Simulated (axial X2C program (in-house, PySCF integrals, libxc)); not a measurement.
# A two-component session on NhBr⁻: properties at the nuclei

Aim: properties at the nuclei of NhBr⁻, with spin–orbit coupling in the Hamiltonian from the start.

Computed with an in-house X2C program for linear molecules on PySCF integrals. Level: two-component X2C with atomic mean-field terms, Nh dyall-acv3z, Br dyall-acv3z.

All values are calculated.

## (1) Input

File task.json:

```json
{"zs": [113, 35], "q": -1, "bas": ["dyall-acv3z", "dyall-acv3z"], "r0": 2.5, "levels": ["PBE0", "HF", "BP86", "PBE", "LDA"], "nst": 2}
```

Keys: zs atomic numbers; q charge; bas basis sets; r0 starting distance in Å; levels methods (HF also brings MP2); nst determinants followed.

Command:

```console
$ python soeom_b.py task.json out
```

Nuclei are Gaussian, cores are contracted, and the Gaunt term is on.

## (2) Expectation values, lowest determinant

R = 3.163 Å. State: Ω = 1/2 (excess of +ω over −ω: ω = 1/2).

Output of the PBE0 run:

```text
two-component X2C + atomic mean field  PBE0
basis functions 316  fitting functions 1623  grid points 5808
iter        total energy     max residual
   1     -51042.177359043     2.94e-06
   2     -51042.177359044     2.59e-06
converged
one-electron -69900.26901789  Coulomb 19090.77567325  exact exchange -202.71292393  xc functional -626.20050456  nuclear repulsion 661.68064154  atomic mean-field constant -65.45122744
```

The highest occupied spinor is 78% Nh p, 14% Br p, 3% Br d.

```tsv
level	Eeff magnitude (GV/cm)	Ws magnitude Nh (kHz)	A∥/gI Nh (MHz)	qzz Nh (a.u.)	A∥/gI Br (MHz)	qzz Br (a.u.)
PBE0	426	2180	40400	1.71	151	1.17
HF	675	3470	51800	3.25	148	0.46
BP86	352	1800	35200	1.24	157	1.39
PBE	349	1780	34700	1.12	155	1.38
LDA	351	1790	34400	0.73	171	1.48
```

Eeff is the effective electric field on the electron dipole moment in this Ω state and Ws the scalar–pseudoscalar constant (defined with the proton number Z and per Ω); A∥ is the parallel hyperfine constant, which follows by multiplying with the nuclear g factor gI = μI/(I μN); qzz is the electric field gradient, eQq0 = 234.96 MHz × Q/barn × qzz. The operators were transformed with the bare-nucleus X2C matrices.

## (3) Expectation values, a higher determinant

R = 3.163 Å. State: Ω = 3/2 (excess of +ω over −ω: ω = 3/2), 1.85 eV above the lowest in the PBE0 search for states (made at or near this distance, with looser thresholds).

Output of the PBE0 run:

```text
two-component X2C + atomic mean field  PBE0
basis functions 316  fitting functions 1623  grid points 5808
iter        total energy     max residual
   1     -51042.109232048     3.10e-06
   2     -51042.109232048     4.71e-06
converged
one-electron -69885.86433037  Coulomb 19076.28958406  exact exchange -202.67295152  xc functional -626.09094831  nuclear repulsion 661.68064154  atomic mean-field constant -65.45122744
```

The highest occupied spinor is 93% Nh p, 3% Nh d, 2% Br p.

```tsv
level	Eeff magnitude (GV/cm)	Ws magnitude Nh (kHz)	A∥/gI Nh (MHz)	qzz Nh (a.u.)	A∥/gI Br (MHz)	qzz Br (a.u.)
PBE0	17.2	29.9	-995	-8.03	9.94	2.94
HF	27.7	48.2	-1650	-8.71	5.58	2.19
BP86	11.8	20.5	-799	-7.33	12.5	3.00
PBE	10.7	18.6	-693	-7.76	11.1	3.03
LDA	9.29	16.3	-594	-7.12	13.6	3.10
```

## (4) Outcome

```
                                        quantity                                    value
                              lowest determinant  Ω = 1/2 (excess of +ω over −ω: ω = 1/2)
                    Eeff magnitude (GV/cm), PBE0                                      426
                     Ws magnitude Nh (kHz), PBE0                                     2180
                            A∥/gI Nh (MHz), PBE0                                    40400
                             qzz Nh (a.u.), PBE0                                     1.71
                              higher determinant  Ω = 3/2 (excess of +ω over −ω: ω = 3/2)
Eeff magnitude (GV/cm), PBE0, higher determinant                                     17.2
 Ws magnitude Nh (kHz), PBE0, higher determinant                                     29.9
        A∥/gI Nh (MHz), PBE0, higher determinant                                     -995
         qzz Nh (a.u.), PBE0, higher determinant                                    -8.03
```

**Reading.** In the first state, the effective field runs from 349 to 675 GV/cm over the mean-field levels. The expectation values come from single determinants, which for open shells can mix terms of unlike spin or miss the lowest Ω, so a determinant need not be a state. Eeff is the effective electric field on the electron dipole moment in this Ω state and Ws the scalar–pseudoscalar constant (defined with the proton number Z and per Ω); A∥ is the parallel hyperfine constant, which follows by multiplying with the nuclear g factor gI = μI/(I μN); qzz is the electric field gradient, eQq0 = 234.96 MHz × Q/barn × qzz. The operators were transformed with the bare-nucleus X2C matrices.

Time and hardware: of two timed runs behind this (inputs of 2 atoms), the shorter took 12 s of wall time and the longer 14 s, on one thread of Arm Neoverse N1. The hosts were shared, so the times are rough.
